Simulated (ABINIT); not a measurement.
# GdO (P-6m2) in ABINIT: reference runs

How does GdO come out in PBE? The cell is run as given.

All numbers are computed with ABINIT 10.8.3 (patched build); they aren't measurements. Logs are shortened: lines on timing, memory, paths and dates and some standing lists are left out, and cuts for length are marked. The log counts tension as positive stress, the text compression.

### 1 The structure

The structure is hexagonal, space group P-6m2 (No. 187). Conventional cell: a = 3.113 Å, b = 3.113 Å, c = 3.038 Å, α = 90.00°, β = 90.00°, γ = 120.00°. Gd (site symmetry -6m2) is surrounded by 6 O at 2.35 Å. O (site symmetry -6m2) has 6 Gd at 2.35 Å as nearest neighbours.

The cell comes from a database or a generator and needn't be the stable form of this composition.

### 2 Single point, PBE, collinear spin, ferromagnetic start

File run.abi:

```
# Pseudopotentials
pp_dirpath "./"
pseudos "Gd.GGA_PBE-JTH.xml, O.GGA_PBE-JTH.xml"

# Structure
acell 3*1.0 Angstrom
rprim
     3.1132995800     0.0000000000     0.0000000000
    -1.5566497900     2.6961965200     0.0000000000
     0.0000000000     0.0000000000     3.0384261400
ntypat 2
znucl 64 8
natom 2
typat 1 2
xred
     0.0000000000     0.0000000000     0.0000000000
     0.6666666667     0.3333333333     0.5000000000

# Plane-wave basis
ecut 23.0
pawecutdg 45.0
pawxcdev 0

# k points
kptopt 1
ngkpt 10 10 9
nshiftk 1
shiftk 0.0 0.0 0.0

# Exchange and correlation
ixc 11

# Bands and occupations
nband 21
occopt 3
tsmear 0.05 eV

# Spin
nsppol 2
spinat
     0.0000000000     0.0000000000     7.0000000000
     0.0000000000     0.0000000000     0.0000000000

# SCF cycle
nstep 100
tolvrs 1.0e-9

# Output
iomode 3
prtwf 0
prteig 0
prtebands 0
enunit 1
prtden 1
prtvha 1
prtvclmb 1
prtpot 1
```

Potentials or basis: JTH PAW PBE v2.0.

The run is started by

```
$ abinit run.abi > log 2>&1
```

run.abo:

```text
.Version 10.8.3 of ABINIT
 Symmetries : space group P-6 m 2 (#187); Bravais hP (primitive hexag.)
================================================================================
 Values of the parameters that define the memory need of the present run
     intxc =       0    ionmov =       0      iscf =      17    lmnmax =      32
     lnmax =       8     mgfft =      27  mpssoang =       4    mqgrid =    3001
     natom =       2  nloc_mem =       2    nspden =       2   nspinor =       1
    nsppol =       2      nsym =      12    n1xccc =       1    ntypat =       2
    occopt =       3   xclevel =       2
       mpw =         930          nfft =       19683          nkpt =          70
 PAW method is used; the additional fine FFT grid is defined by:
   mgfftf=        36    nfftf =     46656
================================================================================
================================================================================

--------------------------------------------------------------------------------
------------- Echo of variables that govern the present computation ------------
--------------------------------------------------------------------------------
 -outvars: echo values of preprocessed input variables --------
            acell      1.8897261259E+00  1.8897261259E+00  1.8897261259E+00 Bohr
              amu      1.57250000E+02  1.59994000E+01
             ecut      2.30000000E+01 Hartree
           enunit           1
                       outvar_i_n : Printing only first  50 k-points.
              ixc          11
                       outvar_i_n : Printing only first  50 k-points.
         kptrlatt       10    0    0      0   10    0      0    0    9
          kptrlen      5.16761393E+01
            natom           2
            nband          21
            ngfft          27      27      27
          ngfftdg          36      36      36
             nkpt          70
           nspden           2
           nsppol           2
            nstep         100
             nsym          12
           ntypat           2
                       prtocc : prtvol=0, do not print more k-points.
                       1.000000  1.000000  1.000000  1.000000  1.000000  1.000000
                       1.000000  1.000000  1.000000  1.000000  1.000000  1.000000
                       0.000000  0.000000  0.000000  0.000000  0.000000  0.000000
                       0.000000  0.000000  0.000000
                       1.000000  1.000000  1.000000  1.000000  1.000000  1.000000
                       1.000000  1.000000  1.000000  1.000000  1.000000  1.000000
                       0.000000  0.000000  0.000000  0.000000  0.000000  0.000000
                       0.000000  0.000000  0.000000
                       1.000000  1.000000  1.000000  1.000000  1.000000  1.000000
                       1.000000  1.000000  1.000000  1.000000  1.000000  1.000000
                       0.000000  0.000000  0.000000  0.000000  0.000000  0.000000
                       0.000000  0.000000  0.000000
                       1.000000  1.000000  1.000000  1.000000  1.000000  1.000000
                       1.000000  1.000000  1.000000  1.000000  1.000000  1.000000
                       0.000000  0.000000  0.000000  0.000000  0.000000  0.000000
                       0.000000  0.000000  0.000000
                       1.000000  1.000000  1.000000  1.000000  1.000000  1.000000
[... 168 lines left out ...]
                       1.000000  1.000000  1.000000  1.000000  1.000000  1.000000
                       0.000000  0.000000  0.000000  0.000000  0.000000  0.000000
                       0.000000  0.000000  0.000000
                       1.000000  1.000000  1.000000  1.000000  1.000000  1.000000
                       1.000000  1.000000  1.000000  1.000000  1.000000  1.000000
                       0.000000  0.000000  0.000000  0.000000  0.000000  0.000000
                       0.000000  0.000000  0.000000
                       1.000000  1.000000  1.000000  1.000000  1.000000  1.000000
                       1.000000  1.000000  1.000000  1.000000  1.000000  1.000000
                       0.000000  0.000000  0.000000  0.000000  0.000000  0.000000
                       0.000000  0.000000  0.000000
                       1.000000  1.000000  1.000000  1.000000  1.000000  1.000000
                       1.000000  1.000000  1.000000  1.000000  1.000000  1.000000
                       0.000000  0.000000  0.000000  0.000000  0.000000  0.000000
                       0.000000  0.000000  0.000000
                       prtocc : prtvol=0, do not print more k-points.
           occopt           3
        pawecutdg      4.50000000E+01 Hartree
         pawxcdev           0
        prtebands           0
           prteig           0
           prtpot           1
         prtvclmb           1
           prtvha           1
            prtwf           0
            rprim      3.1132995800E+00  0.0000000000E+00  0.0000000000E+00
                      -1.5566497900E+00  2.6961965200E+00  0.0000000000E+00
                       0.0000000000E+00  0.0000000000E+00  3.0384261400E+00
          spgroup         187
           spinat      0.0000000000E+00  0.0000000000E+00  7.0000000000E+00
                       0.0000000000E+00  0.0000000000E+00  0.0000000000E+00
           tolvrs      1.00000000E-09
           tsmear      1.83746611E-03 Hartree
            typat      1  2
           useylm           1
                       outvars : Printing only first  50 k-points.
           xangst      0.0000000000E+00  0.0000000000E+00  0.0000000000E+00
                       1.5566497900E+00  8.9873217333E-01  1.5192130700E+00
            xcart      0.0000000000E+00  0.0000000000E+00  0.0000000000E+00
                       2.9416417771E+00  1.6983576681E+00  2.8708966292E+00
             xred      0.0000000000E+00  0.0000000000E+00  0.0000000000E+00
                       6.6666666667E-01  3.3333333333E-01  5.0000000000E-01
            znucl       64.00000    8.00000

================================================================================

 chkinp: Checking input parameters for consistency.

================================================================================
[... 85 lines left out ...]
  sigma(1 1)= -1.01581787E-03  sigma(3 2)=  0.00000000E+00
  sigma(2 2)= -1.01581756E-03  sigma(3 1)=  0.00000000E+00
  sigma(3 3)= -1.04274341E-03  sigma(2 1)=  0.00000000E+00

--- !ResultsGS
iteration_state: {dtset: 1, }
comment   : Summary of ground state results
lattice_vectors:
- [  5.8832836,   0.0000000,   0.0000000, ]
- [ -2.9416418,   5.0950730,   0.0000000, ]
- [  0.0000000,   0.0000000,   5.7417933, ]
lattice_lengths: [   5.88328,    5.88328,    5.74179, ]
lattice_angles: [ 90.000,  90.000, 120.000, ] # degrees, (23, 13, 12)
lattice_volume:   1.7211461E+02
convergence: {deltae: -1.356E-09, res2:  6.577E-10, residm:  5.874E-09, diffor: null, }
etotal    :  -1.28562198E+02
entropy   :   0.00000000E+00
fermie    :   2.39705507E-01
cartesian_stress_tensor: # hartree/bohr^3
- [ -1.01581787E-03,   0.00000000E+00,   0.00000000E+00, ]
- [  0.00000000E+00,  -1.01581756E-03,   0.00000000E+00, ]
- [  0.00000000E+00,   0.00000000E+00,  -1.04274341E-03, ]
pressure_GPa:   3.0150E+01
xred      :
- [  0.0000E+00,   0.0000E+00,   0.0000E+00, Gd]
- [  6.6667E-01,   3.3333E-01,   5.0000E-01,  O]
cartesian_forces: # hartree/bohr
- [  2.34330768E-26,   1.35290932E-26,  -0.00000000E+00, ]
- [ -2.34330768E-26,  -1.35290932E-26,  -0.00000000E+00, ]
force_length_stats: {min:   2.70581864E-26, max:   2.70581864E-26, mean:   2.70581864E-26, }
...

 Integrated electronic and magnetization densities in atomic spheres:
 ------------------------------------------------------------------------------------------------------------
 Radius=ratsph(iatom), smearing ratsm=  0.0000. Diff(up-dn)=approximate z local magnetic moment.
    Atom    Radius    up_density   dn_density  Total(up+dn)  Diff(up-dn)
    1 Gd   2.51209     8.156834     7.759655     15.916489     0.397179
    2  O   1.41465     2.293244     2.288326      4.581570     0.004918
 ------------------------------------------------------------------------------------------------------------
  Sum:                10.450078    10.047981     20.498060     0.402097
 Total magnetization (from the atomic spheres):                0.402097
 Total magnetization (exact up - dn):                          0.419558

================================================================================

 ----iterations are completed or convergence reached----

 Mean square residual over all n,k,spin=   37.640E-13; max=  58.741E-10
 reduced coordinates (array xred) for    2 atoms
       0.000000000000      0.000000000000      0.000000000000
       0.666666666667      0.333333333333      0.500000000000
 rms dE/dt=  1.1257E-25; max dE/dt=  0.0000E+00; dE/dt below (all hartree)
    1      -0.000000000000      0.000000000000      0.000000000000
    2       0.000000000000      0.000000000000      0.000000000000

 cartesian coordinates (angstrom) at end:
    1      0.00000000000000     0.00000000000000     0.00000000000000
    2      1.55664979000000     0.89873217333333     1.51921307000000

 cartesian forces (hartree/bohr) at end:
    1      0.00000000000000     0.00000000000000    -0.00000000000000
    2     -0.00000000000000    -0.00000000000000    -0.00000000000000
 frms,max,avg= 1.5622051E-26 2.3433077E-26   0.000E+00  0.000E+00  0.000E+00 h/b

 cartesian forces (eV/Angstrom) at end:
    1      0.00000000000000     0.00000000000000    -0.00000000000000
    2     -0.00000000000000    -0.00000000000000    -0.00000000000000
 frms,max,avg= 8.0331817E-25 1.2049773E-24   0.000E+00  0.000E+00  0.000E+00 e/A
 length scales=  1.889726125908  1.889726125908  1.889726125908 bohr
              =  1.000000000000  1.000000000000  1.000000000000 angstroms
 Fermi (or HOMO) energy (eV) =   6.52272   Average Vxc (eV)= -12.17410
 Eigenvalues (   eV  ) for nkpt=  70  k points, SPIN UP:
 kpt#   1, nband= 21, wtk=  0.00111, kpt=  0.0000  0.0000  0.0000 (reduced coord)
 -36.45073  -13.84907  -13.50713  -13.35273  -13.35273    1.55821    1.55821    2.29285
   4.97309    5.35515    5.35515    5.40188    5.81831    6.95455    6.97081    6.97081
   8.73827   11.38887   11.38887   14.52106   14.52106
 prteigrs : prtvol=0 or 1, do not print more k-points.

 Eigenvalues (   eV  ) for nkpt=  70  k points, SPIN DOWN:
 kpt#   1, nband= 21, wtk=  0.00111, kpt=  0.0000  0.0000  0.0000 (reduced coord)
 -36.27460  -13.64675  -13.48865  -13.22776  -13.22776    1.54496    1.54496    2.44578
   4.88538    5.30735    5.30735    5.64510    6.66619    7.10643    7.10643    7.80621
   8.78171   11.32584   11.32584   14.82973   14.82973
 prteigrs : prtvol=0 or 1, do not print more k-points.

--- !EnergyTerms
iteration_state     : {dtset: 1, }
comment             : Components of total free energy in Hartree
kinetic             :  1.97176516798957E+01
hartree             :  2.29780292694972E+01
xc                  : -8.88730201345168E+00
Ewald energy        : -1.06298421736130E+02
psp_core            :  1.22285582815983E+01
local_psp           : -5.53172333128972E+01
PAW spherical_terms : -1.29814413562727E+01
internal            : -1.28560159187760E+02
'-kT*entropy'       : -2.03502113228448E-03
total_energy        : -1.28562194208893E+02
total_energy_eV     : -3.49835552324900E+03
...

--- !EnergyTermsDC
iteration_state     : {dtset: 1, }
comment             : '"Double-counting" decomposition of free energy'
band_energy         : -4.86328810089808E+00
Ewald energy        : -1.06298421736130E+02
psp_core            :  1.22285582815983E+01
xc_dc               : -2.02888768066777E+01
PAW spherical_terms : -9.33813437006721E+00
internal            : -1.28560162732175E+02
'-kT*entropy'       : -2.03502113228448E-03
total_energy_dc     : -1.28562197753307E+02
total_energy_dc_eV  : -3.49835561969743E+03
...

--- !EnergyTermsWithPAWCore
iteration_state     : {dtset: 1, }
comment             : 'Components of total free energy, including PAW core contributions'
Total energy        : -1.13467866905702E+04
Total energy DC     : -1.13467866941147E+04
Total energy (eV)   : -3.08761795287864E+05
Total energy DC (eV): -3.08761795384312E+05
...

 Cartesian components of stress tensor (hartree/bohr^3)
  sigma(1 1)= -1.01581787E-03  sigma(3 2)=  0.00000000E+00
  sigma(2 2)= -1.01581756E-03  sigma(3 1)=  0.00000000E+00
  sigma(3 3)= -1.04274341E-03  sigma(2 1)=  0.00000000E+00

-Cartesian components of stress tensor (GPa)         [Pressure=  3.0150E+01 GPa]
- sigma(1 1)= -2.98863934E+01  sigma(3 2)=  0.00000000E+00
- sigma(2 2)= -2.98863844E+01  sigma(3 1)=  0.00000000E+00
- sigma(3 3)= -3.06785703E+01  sigma(2 1)=  0.00000000E+00

== END DATASET(S) ==============================================================
================================================================================

 -outvars: echo values of variables after computation  --------
            acell      1.8897261259E+00  1.8897261259E+00  1.8897261259E+00 Bohr
           etotal     -1.2856219775E+02
            fcart      2.3433076811E-26  1.3529093234E-26 -0.0000000000E+00
                      -2.3433076811E-26 -1.3529093234E-26 -0.0000000000E+00
            rprim      3.1132995800E+00  0.0000000000E+00  0.0000000000E+00
                      -1.5566497900E+00  2.6961965200E+00  0.0000000000E+00
                       0.0000000000E+00  0.0000000000E+00  3.0384261400E+00
           strten     -1.0158178650E-03 -1.0158175600E-03 -1.0427434093E-03
                       0.0000000000E+00  0.0000000000E+00  0.0000000000E+00
           xangst      0.0000000000E+00  0.0000000000E+00  0.0000000000E+00
                       1.5566497900E+00  8.9873217333E-01  1.5192130700E+00
             xred      0.0000000000E+00  0.0000000000E+00  0.0000000000E+00
                       6.6666666667E-01  3.3333333333E-01  5.0000000000E-01
 Calculation completed.
```

It took 7.8 min on 1 thread of Arm Neoverse V1, shared host; peak memory 0.21 GiB.

What came out:

```yaml
Free_energy: -3498.3556 eV
Pressure: 30.2 GPa
Band_gap_on_the_k_mesh: none (metal or under the smearing width)
Net_moment: 0.42 μB per cell
Site_moments: Gd +0.40; O +0.00 μB
Valence_electrons_inside_the_program's_atomic_spheres: Gd 15.92; O 4.58
```

Caveat: the pressure on the cell as given is tens of GPa; spin-orbit coupling is left out, which moves the levels of the heavy elements; the moment fell far below its start of 7 μB, so a state of higher moment may lie lower in energy; a cell with one magnetic atom can't hold antiferromagnetic order, which such compounds often take; without U or exact exchange the f levels are misplaced, which can close gaps and shift moments and volumes.
